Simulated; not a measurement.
# BaS: a closer look at a trial structure

This session takes a relaxed cell of BaS and sets out to compute bands, density of states and charges, tighten the relaxation, compute its phonons and see how the gap depends on the functional.

Program: an electronic-structure code. Level of theory: DFT PBE, scalar-relativistic, plane waves, PAW, unless a step names another level. These are calculated values, not measurements.

1 further run of the same task is left out (set aside as unsound or not needed).

## Step 1: Starting point

The structure is hexagonal, space group P6_3/mmc (No. 194). Conventional cell: a = 5.381 Å, b = 5.381 Å, c = 6.384 Å, α = 90.00°, β = 90.00°, γ = 120.00°. Ba (site symmetry -6m2) is surrounded by 5 S at 3.11 to 3.19 Å. Around S (site symmetry -6m2) lie 5 Ba at 3.11 to 3.19 Å.

Coordinates:

```
Ba S
1.0
     5.38132    0.00000    0.00000
    -2.69066    4.66036    0.00000
     0.00000    0.00000    6.38418
Ba S
2 2
Direct
  0.33333 0.66667 0.43655
  0.66667 0.33333 0.93655
  0.33333 0.66667 0.93658
  0.66667 0.33333 0.43658
```

It is the end of an earlier relaxation with the same method, from a generated guess; it needn't be the stable form of this composition. At a tolerance of 0.02 Å it has space group P6_3/mmc (No. 194); it has 40.03 Å³/atom, an uncorrected energy of -2.03 eV/atom over the elements.

## Step 2: Static run: bands, density of states and charges

input.yaml reads:

```yaml
crystal:
  lattice:
    - [5.3813150886, 0.0, 0.0]
    - [-2.6906575443, 4.6603555725, 0.0]
    - [0.0, 0.0, 6.3841780166]
  atoms:
    - { symbol: Ba, position: [0.3333333333, 0.6666666667, 0.4365517913] }
    - { symbol: Ba, position: [0.6666666667, 0.3333333333, 0.9365517913] }
    - { symbol: S, position: [0.3333333333, 0.6666666667, -0.0634168613] }
    - { symbol: S, position: [0.6666666667, 0.3333333333, 0.4365831387] }
basis:
  ecutwfc: 420
kpoints:
  mp_grid: { grid: [6, 6, 4] }
  band_path:
    path:
      - [[0.0, 0.0, 0.0], [0.5, 0.0, 0.0], [0.33333333, 0.33333333, 0.0], [0.0, 0.0, 0.0], [0.0, 0.0, 0.5], [0.5, 0.0, 0.5], [0.33333333, 0.33333333, 0.5], [0.0, 0.0, 0.5]]
      - [[0.5, 0.0, 0.5], [0.5, 0.0, 0.0]]
      - [[0.33333333, 0.33333333, 0.5], [0.33333333, 0.33333333, 0.0]]
    npoints: 14
hamiltonian:
  xc: pbe
scf:
  occupations: { method: gaussian, width: 0.02 }
  n_extra_bands: 10
output:
  forces: true
  stress: true
  eigenvalues: true
  populations: true
  dos: { projected: true, de: 0.02, nscf_kmesh: { grid: [9, 9, 6] } }
  bader: true
  write_density: true
  write_potential: true
  elf: true
  volumetric_format: npy
```

Launch:

```
$ dft run input.yaml --threads 1 --pin off --max-ram 2048MiB --backend cpu --events-out ev --progress --plain --runs-dir out
```

The program printed:

```text
Warning: RAYON_NUM_THREADS=1 ignored (pool sized by the plan → 1); use --threads N
scf.n_extra_bands = 10 over 16 filled bands (N_el = 32.0): the run solves 26 bands
Engine: dft, aarch64-unknown-linux-gnu
Pseudopotentials: kind: paw
Pseudopotential: Ba, paw, valence charge 10, recommended cutoff 420 eV (normal), Ba.paw
Pseudopotential: S, paw, valence charge 6, recommended cutoff 420 eV (normal), S.paw
Functional definition: PBE
  parameter kappa = 0.804
  parameter beta = 0.06672455060314922
  exchange = pbe_x(kappa = kappa, mu = beta*pi^2/3)
  correlation = pbe_c(beta = beta)
Crystal: 4 atoms, lattice volume = 160.108 Å³
Basis set: ecut = 420 eV, 3087 PW (Γ), exchange–correlation on 72×72×90 points (8 copies of the dense FFT grid, shifted against one another)
Bands: 26, of which v1, the nominal top of the filled ones, is band 16 counted from 1 (15 counted from 0)
Symmetry: 12 space group operations
Space group: P63mc (ITA 186), of the structure as read, at distance tolerance 5.4e-5 Å
k-points: 21 of 144 (time reversal used)
Non-local potential: Ba, projectors of the file, l = 0: 3, l = 1: 2, l = 2: 2, l = 3: 2
Non-local potential: S, projectors of the file, l = 0: 2, l = 1: 2, l = 2: 2
PAW form: soft (Blöchl's): semilocal exchange-correlation on the pseudo side does not see the compensation charge
PAW one-centre angular grid: Ba, 194 points (default); XC on 64 Gauss nodes
PAW one-centre angular grid: S, 110 points (default); XC on 64 Gauss nodes
Initial density: superposition of atomic densities (neutral atoms: chi_scale 0, normalization atom), corrected by the library's trained network
Initial wavefunctions: pseudopotential atomic-orbital guess
Functional: x = pbe(κ = 0.804, μ = 0.2195149727645171), c = pbe(β = 0.06672455060314922)
SCF iter   1: F=—  HF=-13711.326175 eV  |F-HF|=—  |Δ(HF+E_count)|=         —  Δρ=6.61e-4  dr2=8.41e-4  ethr=1.77e-3  ⟨swp⟩=10.0  Hψ=3297  notcnv=0  defer=5
preconditioner: auto → Resta (q_TF=auto, 2.086 Å⁻¹)  ε∞=2.7  [insulator: Δε(μ)=2.561 eV  Ē_g=11.973 eV  σ=0.020 eV  W_gap=1.00  n_scr=22 (ndim 8)  ℏωp=15.5 eV  f_vac=0.129  D(μ)=0.00/eV (n_scr^D=0)  ε∞_Penn≈2.7]
SCF iter   2: F=—  HF=-13711.327514 eV  |F-HF|=—  |Δ(HF+E_count)|=   1.34e-3  Δρ=3.75e-4  dr2=3.70e-4  ethr=2.63e-6  ⟨swp⟩=2.4  Hψ=1186  notcnv=0  defer=80
SCF iter   3: F=—  HF=-13711.328245 eV  |F-HF|=—  |Δ(HF+E_count)|=   7.31e-4  Δρ=1.05e-4  dr2=4.44e-5  ethr=1.16e-6  ⟨swp⟩=2.0  Hψ=868  notcnv=0  defer=80
SCF iter   4: F=—  HF=-13711.328305 eV  |F-HF|=—  |Δ(HF+E_count)|=   5.94e-5  Δρ=6.43e-5  dr2=1.11e-5  ethr=1.39e-7  ⟨swp⟩=2.0  Hψ=624  notcnv=0  defer=80
SCF iter   5: F=—  HF=-13711.328316 eV  |F-HF|=—  |Δ(HF+E_count)|=   1.09e-5  Δρ=1.45e-5  dr2=5.20e-7  ethr=3.46e-8  ⟨swp⟩=2.0  Hψ=604  notcnv=0  defer=80
SCF iter   6: F=-13711.328318 eV  HF=-13711.328318 eV  |F-HF|=4.90e-8  |Δ(HF+E_count)|=   2.22e-6  Δρ=2.85e-6  dr2=1.36e-8  ethr=3.13e-10  ⟨swp⟩=15.4  Hψ=4724  notcnv=0
SCF 1 converged in 6 iterations: F = -13711.328318 eV  dr2 = 1.36e-8
NSCF: frozen V_eff on 129 k-points
NSCF: frozen V_eff on 48 k-points
SCF converged after 6 iterations
Free energy (F): -13711.328318 eV
Harris-Foulkes:  -13711.328318 eV  (|F-HF|=4.90e-8)
Internal energy: -13711.328318 eV  (E = F + TS)
E sigma→0 (E₀):  -13711.328318 eV
Fermi energy:    5.265916 eV
--- Per-component energies (eV) ---
  E_band       = -162.732878
  E_kinetic    = 551.886347
  E_local      = -1120.230915  (includes V_loc(G=0)·N_el)
  E_nonlocal   = 170.374358
  E_hartree    = 382.790412
  E_xc         = -532.689638
  E_vxc        = -448.953823  (∫ρ·V_xc dr)
  E_paw        = -11652.206153  (= ΣΔE_a)
  E_vpaw       = -81.389617  (= ΣTr[D̂ρ^β])
  E_aug_tail   = -0.000000  (compensation charges beyond the density's cutoff)
  E_ewald      = -1511.252728
  E_smearing   = -0.000000  (= −TS)
  E_closure    = -0.000000  (closes the sum)
  Σ components = -13711.328318   (vs F -13711.328318, Δ=0.00e0)
--- Forces (eV/Å), atoms counted from 1 ---
  atom   1  Ba     0.00000000     0.00000000     0.00037784
  atom   2  Ba     0.00000000    -0.00000000     0.00037784
  atom   3  S     -0.00000000     0.00000000    -0.00037573
  atom   4  S     -0.00000000    -0.00000000    -0.00037573
  max |Σ_I F_I| component: 4.21e-6 eV/Å
--- Stress (GPa, compression-positive) ---
        0.006925      -0.000000       0.000000
       -0.000000       0.006925       0.000000
        0.000000       0.000000      -0.005715
  P = ⅓ Tr σ = 0.0027 GPa (0.027 kbar)
--- Band table (eV; the first three rows and the last of 21) ---
  k-point 0: bands = ["-22.1559", "-22.1043", "-7.6316", "-7.4749", "-7.4749", "-7.3190", "-7.3190", "-7.2090", "-6.2361", "-6.1719", "3.1048", "3.1048", "3.1755", "3.1755", "3.6290", "3.9860", "6.8047", "7.7259", "7.7259", "8.8629", "9.5320", "9.8201", "9.8201", "10.5554", "10.5554", "11.0990"]
  k-point 1: bands = ["-22.1482", "-22.1117", "-7.7252", "-7.4801", "-7.4520", "-7.4520", "-7.3417", "-7.3417", "-5.9341", "-5.9188", "3.0661", "3.0661", "3.1210", "3.1210", "3.1997", "3.3288", "7.1301", "8.2246", "8.2246", "8.7569", "10.0260", "10.0260", "10.0685", "10.6210", "10.6210", "11.4382"]
  k-point 2: bands = ["-22.1298", "-22.1298", "-7.7361", "-7.7361", "-7.3967", "-7.3967", "-7.3967", "-7.3967", "-5.6927", "-5.6927", "2.8132", "2.8132", "3.0491", "3.0491", "3.0491", "3.0491", "7.7989", "7.7989", "9.4626", "9.4626", "9.4626", "9.4626", "10.7420", "10.7420", "10.7420", "10.7420"]
  k-point 20: bands = ["-22.1250", "-22.1250", "-8.1822", "-8.1822", "-7.4618", "-7.4618", "-7.2293", "-7.2293", "-5.2222", "-5.2222", "2.5155", "2.5155", "3.1929", "3.1929", "3.5887", "3.5887", "7.4004", "7.4004", "8.9331", "8.9331", "10.1099", "10.1099", "10.1952", "10.1952", "10.8503", "10.8503"]
--- Löwdin populations: 4 sites ---
  site symbol       q [e]
     0     Ba      8.3688
     1     Ba      8.3688
     2      S      7.3390
     3      S      7.3390
  spilling = 0.018262 (of n_electrons = 32.000000)
--- Bader charges: 4 sites ---
  site symbol  charge [e]  shift [e]
     0     Ba      1.4251     0.0000
     1     Ba      1.4251     0.0000
     2      S     -1.4251     0.0000
     3      S     -1.4251     0.0000
  estimated error of the sums over rays = 2.2e-4 e
```

It took 73 s on 1 thread of Arm Neoverse V1, shared host; peak memory 0.53 GiB.

Per atom:

```tsv
atom	Löwdin electrons	Bader charge (e)	Bader volume (Å³)
Ba1	8.37	+1.43	31.1
Ba2	8.37	+1.43	31.1
S3	7.34	-1.43	42.5
S4	7.34	-1.43	42.5
```

The Löwdin counts miss 0.58 of the 32 electrons, which the atomic orbitals do not span, so they are no charges.

From bands.tsv, the levels nearest the gap at the path's corners, in eV from the valence-band top:

```
point  band 13  band 14  band 15  band 16  band 17  band 18  band 19  band 20
    Γ    -0.81    -0.81    -0.36     0.00     2.82     3.74     3.74     4.88
    M    -0.42    -0.36    -0.30    -0.28     3.18     3.46     3.54     5.07
    K    -0.43    -0.34    -0.34    -0.11     2.56     2.92     4.87     5.06
    Γ    -0.81    -0.81    -0.36     0.00     2.82     3.74     3.74     4.88
    A    -0.94    -0.94    -0.94    -0.94     3.81     3.81     5.48     5.48
    L    -0.80    -0.80    -0.46    -0.46     3.93     3.93     4.96     4.96
    H    -0.79    -0.79    -0.40    -0.40     3.42     3.42     4.95     4.95
    A    -0.94    -0.94    -0.94    -0.94     3.81     3.81     5.48     5.48
    L    -0.80    -0.80    -0.46    -0.46     3.93     3.93     4.96     4.96
    M    -0.42    -0.36    -0.30    -0.28     3.18     3.46     3.54     5.07
    H    -0.79    -0.79    -0.40    -0.40     3.42     3.42     4.95     4.95
    K    -0.43    -0.34    -0.34    -0.11     2.56     2.92     4.87     5.06
```

Highest filled and lowest empty level along the path:

```
distance (1/Å)  highest filled (eV)  lowest empty (eV)
          0.00                 0.00               2.82
          0.19                -0.05               3.20
          0.39                -0.17               3.36
          0.58                -0.28               3.20
          0.73                -0.27               3.09
          0.84                -0.21               2.81
          0.95                -0.14               2.62
          1.06                -0.11               2.56
          1.29                -0.26               2.78
          1.51                -0.14               3.28
          1.73                -0.02               2.95
          1.91                -0.08               2.85
          2.05                -0.53               3.07
          2.19                -0.90               3.39
          2.33                -0.94               3.81
          2.53                -0.85               4.12
          2.72                -0.66               4.44
          2.91                -0.48               4.01
          3.06                -0.46               3.89
          3.17                -0.44               3.69
          3.29                -0.41               3.49
          3.40                -0.40               3.42
          3.62                -0.48               3.76
          3.84                -0.71               4.41
          4.06                -0.91               3.92
          4.21                -0.45               3.88
          4.35                -0.40               3.69
          4.49                -0.33               3.46
          4.63                -0.28               3.19
          4.74                -0.36               3.32
          4.88                -0.27               3.12
          5.02                -0.16               2.74
          5.16                -0.11               2.56
```

Counts of states by energy window (eV from the valence-band top), total and by projection:

```csv
from,to,total,Ba 6s,S 3p
-8,-7,0.00,0.00,0.00
-7,-6,0.00,0.00,0.00
-6,-5,0.00,0.00,0.00
-5,-4,0.00,0.00,0.00
-4,-3,0.00,0.00,0.00
-3,-2,0.00,0.00,0.00
-2,-1,2.89,0.38,2.34
-1,0,9.11,0.11,8.34
0,1,0.00,0.00,0.00
1,2,0.00,0.00,0.00
2,3,0.21,0.00,0.00
3,4,3.40,0.42,0.11
4,5,2.53,0.30,0.08
5,6,7.01,0.72,0.17
```

The solved bands begin to run out at 6.0 eV, so nothing above is shown.

A further 20 or so states lie below the table's range.

Density in a lattice plane of the grid's cell (edges 5.38 and 6.38 Å, at 0.333 of the third edge), which holds Ba and S.

Ten even steps from '0' (0.02 e/Å³) to '9' (1.37 e/Å³):
```
00000000137962379520
00000000026973489510
00000000014899997310
00000000002467753100
00000000000122211000
00000000000001100000
00000000000011110000
00000000001223321000
00000000012467653100
00000000014687785310
00000000125761277310
00000000024773476310
00000000013578874210
00000000001345542100
00000000000112211000
00000000000001100000
00000000000011110000
00000000001234431000
00000000013689985200
00000000025997798410
```
Columns run along the first of these edges and rows up along the second, over one cell in 20 and 20 even steps from the bottom left corner. Atoms in the plane (fractional): Ba at (0.67, 0.94), S at (0.67, 0.44).

ELF in the same plane.

Ten even steps from ' ' (0.01) to '@' (0.87):
```
..--**####++::..::##@@%%::    ==@@@@**..
..--**####++::  ::##@@@@--    ++@@@@++..
  --++****++::  ..++@@@@%%####@@@@%%==..
  ::==++++==..    ::**@@@@@@@@@@%%++..  
  ..::----::        ..==++****++--..    
                      ............      
                ..::--====++======--::  
              ..--**%%%%@@@@@@@@%%##++::
              ..++%%@@@@@@@@@@@@@@@@##--
    ......    ..++%%@@@@%%++**%%@@@@%%==
..  ..::::..  ::**@@@@@@==    **@@@@%%==
..  ..::::..  ..++%%@@@@++..::##@@@@%%==
      ....    ..++%%@@@@@@%%%%@@@@@@##--
              ..==##%%@@@@@@@@@@@@%%**--
                ::==**##%%%%%%%%##**==..
                  ....::::::::::::....  
    ........          ..::::::::..      
  ..--====--..    ..==##%%%%%%%%**--    
  ::++****==::    ==%%@@@@@@@@@@@@##::  
  --**####++::  ..**@@@@**::--%%@@@@++..
```
Columns run along the first of these edges and rows up along the second, over one cell in 20 and 20 even steps from the bottom left corner. Atoms in the plane (fractional): Ba at (0.67, 0.94), S at (0.67, 0.44).

Both are smooth fields of the valence electrons: close to the nuclei they are not physical.

Maxima of ELF outside the ion cores: 0.87 in the shell around S, 0.9 Å from S.

## Step 3: Changed: n_extra_bands 16

input.yaml reads:

```yaml
crystal:
  lattice:
    - [5.3813150886, 0.0, 0.0]
    - [-2.6906575443, 4.6603555725, 0.0]
    - [0.0, 0.0, 6.3841780166]
  atoms:
    - { symbol: Ba, position: [0.3333333333, 0.6666666667, 0.4365517913] }
    - { symbol: Ba, position: [0.6666666667, 0.3333333333, 0.9365517913] }
    - { symbol: S, position: [0.3333333333, 0.6666666667, -0.0634168613] }
    - { symbol: S, position: [0.6666666667, 0.3333333333, 0.4365831387] }
basis:
  ecutwfc: 420
kpoints:
  mp_grid: { grid: [6, 6, 4] }
hamiltonian:
  xc: pbe
scf:
  occupations: { method: gaussian, width: 0.02 }
  n_extra_bands: 16
output:
  forces: true
  eigenvalues: true
  stress: true
```

Launch:

```
$ dft run input.yaml --threads 1 --pin off --max-ram 2048MiB --backend cpu --events-out ev --progress --plain --runs-dir out
```

The program printed:

```text
Warning: RAYON_NUM_THREADS=1 ignored (pool sized by the plan → 1); use --threads N
scf.n_extra_bands = 16 over 16 filled bands (N_el = 32.0): the run solves 32 bands
[... 9 set-up lines as earlier in the session ...]
Crystal: 4 atoms, lattice volume = 160.108 Å³
Basis set: ecut = 420 eV, 3087 PW (Γ), exchange–correlation on 72×72×90 points (8 copies of the dense FFT grid, shifted against one another)
Bands: 32, of which v1, the nominal top of the filled ones, is band 16 counted from 1 (15 counted from 0)
[... 2 set-up lines as earlier in the session ...]
k-points: 21 of 144 (time reversal used)
[... 8 set-up lines as earlier in the session ...]
SCF iter   1: F=—  HF=-13711.326339 eV  |F-HF|=—  |Δ(HF+E_count)|=         —  Δρ=6.55e-4  dr2=8.17e-4  ethr=1.77e-3  ⟨swp⟩=9.2  Hψ=3878  notcnv=0  defer=100
preconditioner: auto → Resta (q_TF=auto, 2.086 Å⁻¹)  ε∞=2.4  [insulator: Δε(μ)=2.561 eV  Ē_g=13.043 eV  σ=0.020 eV  W_gap=1.00  n_scr=22 (ndim 8)  ℏωp=15.5 eV  f_vac=0.129  D(μ)=0.00/eV (n_scr^D=0)  ε∞_Penn≈2.4]
SCF iter   2: F=—  HF=-13711.327530 eV  |F-HF|=—  |Δ(HF+E_count)|=   1.19e-3  Δρ=3.74e-4  dr2=3.66e-4  ethr=2.55e-6  ⟨swp⟩=2.1  Hψ=1265  notcnv=0  defer=199
SCF iter   3: F=—  HF=-13711.328277 eV  |F-HF|=—  |Δ(HF+E_count)|=   7.47e-4  Δρ=1.60e-4  dr2=9.35e-5  ethr=1.14e-6  ⟨swp⟩=2.0  Hψ=870  notcnv=0  defer=199
SCF iter   4: F=—  HF=-13711.328295 eV  |F-HF|=—  |Δ(HF+E_count)|=   1.78e-5  Δρ=4.59e-5  dr2=7.53e-6  ethr=2.92e-7  ⟨swp⟩=2.0  Hψ=603  notcnv=0  defer=199
SCF iter   5: F=—  HF=-13711.328316 eV  |F-HF|=—  |Δ(HF+E_count)|=   2.10e-5  Δρ=1.53e-5  dr2=5.59e-7  ethr=2.35e-8  ⟨swp⟩=2.7  Hψ=768  notcnv=0  defer=199
SCF iter   6: F=-13711.328318 eV  HF=-13711.328318 eV  |F-HF|=2.38e-8  |Δ(HF+E_count)|=   1.50e-6  Δρ=3.84e-6  dr2=3.22e-8  ethr=3.13e-10  ⟨swp⟩=17.4  Hψ=5610  notcnv=0
SCF 1 converged in 6 iterations: F = -13711.328318 eV  dr2 = 3.22e-8
SCF converged after 6 iterations
Free energy (F): -13711.328318 eV
Harris-Foulkes:  -13711.328318 eV  (|F-HF|=2.38e-8)
Internal energy: -13711.328318 eV  (E = F + TS)
E sigma→0 (E₀):  -13711.328318 eV
Fermi energy:    5.265941 eV
--- Per-component energies (eV) ---
  E_band       = -162.732773
  E_kinetic    = 551.885589
  E_local      = -1120.229651  (includes V_loc(G=0)·N_el)
  E_nonlocal   = 170.374282
  E_hartree    = 382.789682
  E_xc         = -532.689320
  E_vxc        = -448.953430  (∫ρ·V_xc dr)
  E_paw        = -11652.206172  (= ΣΔE_a)
  E_vpaw       = -81.389615  (= ΣTr[D̂ρ^β])
  E_aug_tail   = -0.000000  (compensation charges beyond the density's cutoff)
  E_ewald      = -1511.252728
  E_smearing   = -0.000000  (= −TS)
  E_closure    = 0.000000  (closes the sum)
  Σ components = -13711.328318   (vs F -13711.328318, Δ=0.00e0)
--- Forces (eV/Å), atoms counted from 1 ---
  atom   1  Ba     0.00000000     0.00000000     0.00037815
  atom   2  Ba     0.00000000    -0.00000000     0.00037815
  atom   3  S     -0.00000000     0.00000000    -0.00037583
  atom   4  S     -0.00000000    -0.00000000    -0.00037583
  max |Σ_I F_I| component: 4.64e-6 eV/Å
--- Stress (GPa, compression-positive) ---
        0.006915      -0.000000       0.000000
        0.000000       0.006915       0.000000
        0.000000       0.000000      -0.005721
  P = ⅓ Tr σ = 0.0027 GPa (0.027 kbar)
--- Band table (eV; the first three rows and the last of 21) ---
  k-point 0: bands = ["-22.1559", "-22.1043", "-7.6317", "-7.4749", "-7.4749", "-7.3190", "-7.3190", "-7.2090", "-6.2361", "-6.1719", "3.1048", "3.1048", "3.1755", "3.1755", "3.6290", "3.9860", "6.8047", "7.7259", "7.7259", "8.8629", "9.5320", "9.8200", "9.8200", "10.5554", "10.5554", "11.0990", "11.3406", "11.6606", "11.6606", "13.0770", "13.0770", "13.1410"]
  k-point 1: bands = ["-22.1482", "-22.1117", "-7.7253", "-7.4801", "-7.4520", "-7.4520", "-7.3417", "-7.3417", "-5.9341", "-5.9188", "3.0661", "3.0661", "3.1210", "3.1210", "3.1997", "3.3289", "7.1301", "8.2246", "8.2246", "8.7569", "10.0260", "10.0260", "10.0685", "10.6210", "10.6210", "11.4382", "11.4382", "11.9109", "11.9641", "11.9641", "12.5683", "12.9995"]
  k-point 2: bands = ["-22.1298", "-22.1298", "-7.7361", "-7.7361", "-7.3968", "-7.3968", "-7.3968", "-7.3968", "-5.6927", "-5.6927", "2.8132", "2.8132", "3.0491", "3.0491", "3.0491", "3.0491", "7.7989", "7.7989", "9.4626", "9.4626", "9.4626", "9.4626", "10.7420", "10.7420", "10.7420", "10.7420", "12.1898", "12.1898", "12.1898", "12.1898", "12.2105", "12.2105"]
  k-point 20: bands = ["-22.1250", "-22.1250", "-8.1822", "-8.1822", "-7.4618", "-7.4618", "-7.2294", "-7.2294", "-5.2222", "-5.2222", "2.5155", "2.5155", "3.1929", "3.1929", "3.5888", "3.5888", "7.4004", "7.4004", "8.9331", "8.9331", "10.1099", "10.1099", "10.1952", "10.1952", "10.8503", "10.8503", "11.5940", "11.5940", "12.4125", "12.4125", "13.1027", "13.1027"]
```

Wall time 10 s (1 thread of Arm Neoverse V1, shared host); peak memory 0.37 GiB.

```tsv
run	ending	energy change	pressure (GPa)	gap (eV)	force (eV/Å)	cycles	time
step 2	converged	0	0.0	2.56	0.00	6	73 s
variant	converged	0.0 meV/atom	0.0	2.56	0.00	6	10 s
```

Energy and cycle count are those of the reference, so the change (band count) left the result and the number of cycles as they were.

(Continued in part 2 of 4.)
